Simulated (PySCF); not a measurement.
# B₂BrH₇N₂: NMR shifts at several levels of theory, part 2 of 2

PySCF 2.14.0. Atoms count from 0. The steps go on from the part before.

## (9) NMR shieldings: wB97X-D/pcSseg-1

The job: settings as JSON, then the geometry in Å.

```
{"job": {"kind": "nmr", "xc": "wB97X-D", "basis": "pcSseg-1", "pop": false}, "charge": 0, "multiplicity": 1}
Br     2.383390    -0.188759    -1.388900
B      0.953697    -0.237524     0.012111
N     -0.048372     0.974242    -0.113879
B     -1.222024    -0.116099    -0.170307
N     -0.158788    -1.307095    -0.315446
H      1.400118    -0.357200     1.130126
H     -0.054059     1.611868     0.677634
H      0.066674     1.518300    -0.967168
H     -1.930848     0.005500    -1.149970
H     -1.804453    -0.182503     0.894380
H     -0.087779    -1.701248    -1.251455
H     -0.231401    -2.069565     0.352682
```

Level: GIAO wB97X-D/pcSseg-1 NMR shielding, non-relativistic, gas phase.

The log of the run:

```text
coarse grid: 45240 points
cycle   1  E = -2737.3934739266  dE = -5.966e-01  |g| = 7.110e-01  |ddm| = 2.943e+00
cycle   2  E = -2737.4282961936  dE = -3.482e-02  |g| = 2.826e-01  |ddm| = 5.848e-01
cycle   3  E = -2737.4353180152  dE = -7.022e-03  |g| = 7.125e-02  |ddm| = 1.603e-01
cycle   4  E = -2737.4361677703  dE = -8.498e-04  |g| = 1.989e-02  |ddm| = 5.789e-02
cycle   5  E = -2737.4362556340  dE = -8.786e-05  |g| = 5.026e-03  |ddm| = 1.902e-02
cycle   6  E = -2737.4362632744  dE = -7.640e-06  |g| = 1.319e-03  |ddm| = 8.530e-03
final grid: 95080 points
cycle   7  E = -2737.4360042280  dE = -1.735e-06  |g| = 1.368e-03  |ddm| = 3.581e-03
cycle   8  E = -2737.4360043251  dE = -9.710e-08  |g| = 1.211e-03  |ddm| = 1.820e-03
cycle   9  E = -2737.4360045649  dE = -2.397e-07  |g| = 1.093e-04  |ddm| = 7.188e-04
cycle  10  E = -2737.4360045678  dE = -2.964e-09  |g| = 5.683e-05  |ddm| = 1.486e-04
cycle  11  E = -2737.4360045685  dE = -7.108e-10  |g| = 7.204e-06  |ddm| = 7.073e-05
converged SCF energy = -2737.4360045685

GIAO shielding tensors (ppm)
atom      isotropic    diamagn.    paramagn.     s11        s22        s33       span
  0 Br    2550.411    3124.581    -574.170   2221.764   2552.665   2876.803    655.040
  1 B      107.596     183.922     -76.326     97.267    110.341    115.180     17.913
  2 N      220.835     320.387     -99.552    185.605    225.945    250.955     65.350
  3 B      117.017     188.023     -71.006    106.382    115.370    129.299     22.917
  4 N      220.663     320.250     -99.587    185.123    225.829    251.038     65.915
  5 H       27.408      28.471      -1.063     24.310     26.816     31.098      6.788
  6 H       29.210      30.728      -1.519     23.183     25.026     39.421     16.237
  7 H       29.662      30.845      -1.183     24.121     27.952     36.914     12.793
  8 H       28.121      29.100      -0.979     24.595     27.330     32.437      7.841
  9 H       28.163      29.314      -1.151     24.724     27.747     32.019      7.294
 10 H       29.677      30.365      -0.689     24.128     27.998     36.904     12.776
 11 H       29.204      30.081      -0.877     23.183     25.026     39.402     16.218
```

Run time: 19 s. Hardware: 1 thread of Arm Neoverse V1, shared host; peak memory 0.89 GiB.

This run: δ Br0 26, B1 -6.0, B3 -15.4, N2 43.2, H5 3.97, H8 3.26 ppm (means over like atoms).

## (10) Shielding tensors: LC-wPBE/pcSseg-1

The job, as its differences from that of step 9:

```diff
@@ -1,2 +1,2 @@
-{"job": {"kind": "nmr", "xc": "wB97X-D", "basis": "pcSseg-1", "pop": false}, "charge": 0, "multiplicity": 1}
+{"job": {"kind": "nmr", "xc": "LC-wPBE", "basis": "pcSseg-1", "pop": false}, "charge": 0, "multiplicity": 1}
 Br     2.383390    -0.188759    -1.388900
```

Level: GIAO LC-wPBE/pcSseg-1 NMR shielding, non-relativistic, gas phase.

The log of the run:

```text
coarse grid: 45240 points
cycle   1  E = -2736.9188870904  dE = -4.826e-01  |g| = 8.002e-01  |ddm| = 2.936e+00
cycle   2  E = -2736.9642917166  dE = -4.540e-02  |g| = 3.162e-01  |ddm| = 5.867e-01
cycle   3  E = -2736.9710366420  dE = -6.745e-03  |g| = 6.762e-02  |ddm| = 1.538e-01
cycle   4  E = -2736.9716503221  dE = -6.137e-04  |g| = 1.532e-02  |ddm| = 5.877e-02
cycle   5  E = -2736.9717109582  dE = -6.064e-05  |g| = 5.414e-03  |ddm| = 2.439e-02
cycle   6  E = -2736.9717192793  dE = -8.321e-06  |g| = 1.377e-03  |ddm| = 8.391e-03
final grid: 95080 points
cycle   7  E = -2736.9717583404  dE = -1.085e-06  |g| = 1.161e-03  |ddm| = 3.074e-03
cycle   8  E = -2736.9717579643  dE =  3.761e-07  |g| = 1.028e-03  |ddm| = 1.764e-03
cycle   9  E = -2736.9717586744  dE = -7.101e-07  |g| = 8.436e-05  |ddm| = 6.052e-04
cycle  10  E = -2736.9717586791  dE = -4.703e-09  |g| = 5.105e-05  |ddm| = 2.689e-04
cycle  11  E = -2736.9717586800  dE = -9.481e-10  |g| = 5.687e-06  |ddm| = 1.460e-04
converged SCF energy = -2736.9717586800

GIAO shielding tensors (ppm)
atom      isotropic    diamagn.    paramagn.     s11        s22        s33       span
  0 Br    2580.021    3123.881    -543.859   2258.489   2588.792   2892.783    634.295
  1 B      110.311     183.551     -73.240     99.716    113.686    117.531     17.815
  2 N      228.878     319.883     -91.005    194.508    233.364    258.762     64.253
  3 B      119.348     187.595     -68.248    108.461    117.054    132.529     24.068
  4 N      228.710     319.811     -91.101    194.047    233.245    258.838     64.791
  5 H       27.402      28.350      -0.949     24.213     26.827     31.166      6.953
  6 H       29.216      30.626      -1.410     23.060     24.746     39.842     16.782
  7 H       29.624      30.733      -1.108     23.826     27.727     37.320     13.494
  8 H       28.060      28.946      -0.886     24.542     27.172     32.466      7.924
  9 H       28.106      29.113      -1.007     24.615     27.574     32.128      7.513
 10 H       29.639      30.271      -0.633     23.833     27.775     37.309     13.476
 11 H       29.212      30.006      -0.795     23.062     24.748     39.824     16.761
```

Run time: 24 s. Hardware: 1 thread of Arm Neoverse V1, shared host; peak memory 0.81 GiB.

Key values: δ Br0 6, B1 -9.1, B3 -18.1, N2 38.9, H5 3.92, H8 3.27 ppm (means over like atoms).

## (11) Shielding tensors: PBE0/STO-3G

The job, as its differences from that of step 10:

```diff
@@ -1,2 +1,2 @@
-{"job": {"kind": "nmr", "xc": "LC-wPBE", "basis": "pcSseg-1", "pop": false}, "charge": 0, "multiplicity": 1}
+{"job": {"kind": "nmr", "xc": "PBE0", "basis": "STO-3G", "pop": true}, "charge": 0, "multiplicity": 1}
 Br     2.383390    -0.188759    -1.388900
```

With the program's defaults for keys left out, this is: GIAO PBE0/STO-3G NMR shielding, non-relativistic, gas phase.

The log of the run:

```text
coarse grid: 45240 points
cycle   1  E = -2707.0605306851  dE = -3.022e+00  |g| = 3.450e-01  |ddm| = 3.973e+00
cycle   2  E = -2707.1159747143  dE = -5.544e-02  |g| = 2.069e-01  |ddm| = 1.228e+00
cycle   3  E = -2707.1313344785  dE = -1.536e-02  |g| = 4.498e-02  |ddm| = 4.037e-01
cycle   4  E = -2707.1320149558  dE = -6.805e-04  |g| = 4.774e-03  |ddm| = 6.832e-02
cycle   5  E = -2707.1320224955  dE = -7.540e-06  |g| = 2.057e-03  |ddm| = 1.066e-02
final grid: 95080 points
cycle   6  E = -2707.1319589412  dE = -3.075e-07  |g| = 1.879e-03  |ddm| = 5.556e-03
cycle   7  E = -2707.1319590988  dE = -1.576e-07  |g| = 1.762e-03  |ddm| = 4.971e-03
cycle   8  E = -2707.1319600469  dE = -9.482e-07  |g| = 6.642e-05  |ddm| = 2.378e-03
cycle   9  E = -2707.1319600485  dE = -1.524e-09  |g| = 4.531e-06  |ddm| = 9.933e-05
cycle  10  E = -2707.1319600485  dE = -1.819e-12  |g| = 9.349e-07  |ddm| = 8.816e-06
converged SCF energy = -2707.1319600485

GIAO shielding tensors (ppm)
atom      isotropic    diamagn.    paramagn.     s11        s22        s33       span
  0 Br    2990.826    3098.368    -107.543   2898.878   3017.164   3056.436    157.558
  1 B      121.763     195.905     -74.142    103.018    128.994    133.275     30.257
  2 N      298.608     306.942      -8.334    275.516    296.382    323.927     48.410
  3 B      128.906     194.604     -65.698    114.561    126.072    146.085     31.524
  4 N      298.535     307.395      -8.860    275.254    296.374    323.977     48.724
  5 H       30.022      31.717      -1.695     27.210     29.077     33.778      6.569
  6 H       30.885      29.503       1.381     23.812     25.614     43.228     19.417
  7 H       31.223      29.720       1.503     24.327     28.552     40.789     16.461
  8 H       30.385      31.184      -0.798     27.024     29.029     35.102      8.078
  9 H       30.330      31.732      -1.402     26.903     29.206     34.882      7.980
 10 H       31.237      29.338       1.899     24.333     28.595     40.784     16.452
 11 H       30.881      29.046       1.835     23.813     25.609     43.219     19.406
```

It took 3.9 s on 1 thread of Arm Neoverse V1, shared host; peak memory 0.44 GiB.

This run: δ Br0 -150, B1 7.0, B3 -0.2, N2 -3.9, H5 2.58, H9 2.27 ppm (means over like atoms).

## (12) Nuclear shieldings: PBE0/6-31G

The job, as its differences from that of step 11:

```diff
@@ -1,2 +1,2 @@
-{"job": {"kind": "nmr", "xc": "PBE0", "basis": "STO-3G", "pop": true}, "charge": 0, "multiplicity": 1}
+{"job": {"kind": "nmr", "xc": "PBE0", "basis": "6-31G", "pop": true}, "charge": 0, "multiplicity": 1}
 Br     2.383390    -0.188759    -1.388900
```

Level: GIAO PBE0/6-31G NMR shielding, non-relativistic, gas phase.

The log of the run:

```text
coarse grid: 45240 points
cycle   1  E = -2736.7592615213  dE = -6.098e-01  |g| = 3.608e-01  |ddm| = 3.024e+00
cycle   2  E = -2736.7758742562  dE = -1.661e-02  |g| = 3.092e-01  |ddm| = 9.637e-01
cycle   3  E = -2736.7945034092  dE = -1.863e-02  |g| = 4.323e-02  |ddm| = 3.618e-01
cycle   4  E = -2736.7948751727  dE = -3.718e-04  |g| = 2.004e-02  |ddm| = 6.742e-02
cycle   5  E = -2736.7949582580  dE = -8.309e-05  |g| = 2.506e-03  |ddm| = 1.929e-02
cycle   6  E = -2736.7949595142  dE = -1.256e-06  |g| = 9.427e-04  |ddm| = 4.814e-03
final grid: 95080 points
cycle   7  E = -2736.7948805713  dE = -2.945e-08  |g| = 1.063e-03  |ddm| = 3.739e-03
cycle   8  E = -2736.7948804677  dE =  1.036e-07  |g| = 1.261e-03  |ddm| = 3.875e-03
cycle   9  E = -2736.7948809154  dE = -4.477e-07  |g| = 1.186e-04  |ddm| = 2.017e-03
cycle  10  E = -2736.7948809188  dE = -3.331e-09  |g| = 1.059e-05  |ddm| = 1.040e-04
cycle  11  E = -2736.7948809188  dE = -3.638e-11  |g| = 2.302e-06  |ddm| = 1.606e-05
converged SCF energy = -2736.7948809188

GIAO shielding tensors (ppm)
atom      isotropic    diamagn.    paramagn.     s11        s22        s33       span
  0 Br    2634.608    3117.252    -482.644   2346.132   2669.971   2887.721    541.589
  1 B      119.818     187.670     -67.851    109.036    123.124    127.295     18.259
  2 N      236.383     323.995     -87.611    203.911    241.089    264.150     60.238
  3 B      129.450     186.486     -57.035    118.431    128.412    141.508     23.077
  4 N      236.230     324.457     -88.227    203.471    240.979    264.239     60.768
  5 H       28.257      29.191      -0.934     25.271     27.599     31.903      6.632
  6 H       30.837      31.002      -0.165     24.707     26.577     41.227     16.520
  7 H       31.362      31.220       0.142     25.764     29.446     38.878     13.114
  8 H       28.809      29.317      -0.508     25.072     28.108     33.247      8.175
  9 H       28.865      29.370      -0.505     25.356     28.492     32.748      7.392
 10 H       31.380      31.128       0.252     25.776     29.493     38.869     13.092
 11 H       30.833      30.797       0.035     24.709     26.577     41.212     16.503
```

Wall time 7.7 s (1 thread of Arm Neoverse V1, shared host); peak memory 0.46 GiB.

In short: δ Br0 -50, B1 -6.7, B3 -16.3, N2 24.4, H5 4.35, H8 3.80 ppm (means over like atoms).

## (13) Comparing the runs: NMR shifts

Shifts (ppm) of some atoms, chosen among heavy atoms and hydrogens apart, means over like atoms, with basis size and wall time:

| run | H5 | H8 | H9 | Br0 | B1 | B3 | N2 | functions | time |
| --- | --- | --- | --- | --- | --- | --- | --- | --- | --- |
| PBE0/pcSseg-1 | 4.10 | 3.34 | 3.31 | 62 | -5.4 | -15.5 | 46.1 | 144 | 14 s |
| mPW1PW91/pcSseg-1 | 4.07 | 3.30 | 3.27 | 51 | -5.0 | -15.1 | 45.4 | 144 | 15 s |
| WP04/pcSseg-1 | 3.55 | 2.78 | 2.70 | -36 | -1.2 | -11.8 | 40.0 | 144 | 15 s |
| B97-2/pcSseg-1 | 4.04 | 3.27 | 3.23 | 43 | -4.4 | -14.3 | 44.9 | 144 | 17 s |
| BHandHLYP/pcSseg-1 | 3.89 | 3.19 | 3.14 | 18 | -2.9 | -12.4 | 44.4 | 144 | 15 s |
| CAM-B3LYP/pcSseg-1 | 3.97 | 3.28 | 3.24 | 42 | -4.8 | -14.8 | 48.5 | 144 | 19 s |
| wB97X-D/pcSseg-1 | 3.97 | 3.26 | 3.22 | 26 | -6.0 | -15.4 | 43.2 | 144 | 19 s |
| LC-wPBE/pcSseg-1 | 3.92 | 3.27 | 3.22 | 6 | -9.1 | -18.1 | 38.9 | 144 | 24 s |
| PBE0/STO-3G | 2.58 | 2.22 | 2.27 | -150 | 7.0 | -0.2 | -3.9 | 45 | 3.9 s |
| PBE0/6-31G | 4.35 | 3.80 | 3.75 | -50 | -6.7 | -16.3 | 24.4 | 77 | 7.7 s |

## (14) Results

This closing draws on all 2 parts.

| quantity | value |
| --- | --- |
| point group | Cs |
| rotational constants (main isotopes) | 7.91, 1.65, 1.49 GHz |
| 1H shifts against TMS (PBE0/pcSseg-1, means over atoms taken as alike) | 4.10, 3.34, 3.31, 2.20, 1.72 ppm |
| 79Br shifts against HBr (PBE0/pcSseg-1) | 62 ppm |
| 11B shifts against BF3·OEt2 (PBE0/pcSseg-1) | -5.4, -15.5 ppm |
| 15N shifts against NH3 (PBE0/pcSseg-1, means over atoms taken as alike) | 46.1 ppm |
| range of the shift of Br0 | -150 to 62 ppm |
| property runs in this session | 10, of which 0 failed and 1 gave unsound results |

What this shows: Single values in the summary come from the first run of each kind that ended normally (PBE0/pcSseg-1), which need not be the best level. The optimisation took 4 steps and gained 0.061 eV; among the close pairs (by a distance rule), N2–B3 changed most, from 1.561 to 1.603 Å. No frequency check was run at this level, so the end point may be a saddle. At PBE0/pcSseg-1: The largest span, 668 ppm, is at Br0, where the paramagnetic term is -602 ppm. In ppm, Br0 moves most: its shift spreads over 213 ppm, from -150 (PBE0/STO-3G) to 62 (PBE0/pcSseg-1). A minimal basis is unusable for shieldings, so that end is no result. Spin-orbit coupling is left out, which matters for shieldings and couplings at and beside the heavy atoms.
